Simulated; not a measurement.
Consider vertical energies of changing the electron count of C₃H₆OSi, SMILES CC1=C[SiH2]O1 (the DFT code, driven from Python).

The script reads `c3h6osi.xyz`:
```text
11

C    -1.69650    0.60420    0.19070
C    -0.28430    0.13470   -0.08990
C     0.53350   -0.51370    0.74220
Si    1.85500   -0.53280   -0.57940
O     0.43670    0.22280   -1.19620
H    -1.74530    1.38760    0.99850
H    -2.11380    1.13570   -0.71430
H    -2.35490   -0.17450    0.43480
H     0.49560   -0.83370    1.82420
H     2.93960    0.37510   -0.39460
H     1.99980   -1.86240   -1.19550
```

`ip_c3h6osi.py`:
```python
import dft as az

BASIS = "def2-SVPD"
FUNCTIONAL = "hf"


def energy(molecule, charge=0, unpaired=0):
    calc = (
        molecule.calculation()
        .basis(gaussian=BASIS)
        .functional(FUNCTIONAL)
    )
    if charge:
        calc = calc.charge(charge)
    if unpaired:
        calc = calc.spin("collinear", total=unpaired)
    return calc.run(threads=1, pin="off").report["free_energy_ev"]

geometry = az.Crystal.molecule_from_extxyz("c3h6osi.xyz")

parent = energy(geometry, 0, 0)
cation = energy(geometry, 1, 1)
print(f"E(N)   = {parent:.5f} eV")
print(f"E(N-1) = {cation:.5f} eV  (1 unpaired)")
print(f"vertical ionisation energy {cation - parent:.3f} eV")
anion = energy(geometry, -1, 1)
print(f"E(N+1) = {anion:.5f} eV  (1 unpaired)")
print(f"vertical electron affinity {parent - anion:.3f} eV" + ("" if anion < parent else " (unbound in this basis)"))
print(f"fundamental gap IP - EA = {cation + anion - 2 * parent:.3f} eV")
```

What does it cost to change the electron count at this fixed geometry?

At this unrelaxed geometry removing an electron costs 7.03 eV and an added one is unbound in this basis (by 1.92 eV).

The output:

```console
$ python ip_c3h6osi.py
E(N)   = -13078.39183 eV
E(N-1) = -13071.35875 eV  (1 unpaired)
vertical ionisation energy 7.033 eV
E(N+1) = -13076.46820 eV  (1 unpaired)
vertical electron affinity -1.924 eV (unbound in this basis)
fundamental gap IP - EA = 8.957 eV
```

Total energies depend on the basis set; only differences at equal settings carry meaning. The geometry is a force-field or estimated start, not a minimum of this method, and the basis set is short of its limit. All parts are taken at fixed geometry, without zero-point energy. At an unrelaxed start these energies can be a whole eV from those at the minimum, and a small affinity can change sign. Hartree-Fock leaves correlation out, so bond, atomisation and ionisation energies come out well too low. A negative electron affinity means that the anion is unbound here; its size hangs on the basis and tends to about zero as the basis grows, and so does its part in any gap built on it. It ran for 39 s on 1 thread of Intel(R) Xeon(R) Processor @ 2.30GHz, on a shared host, peak memory 0.67 GiB.
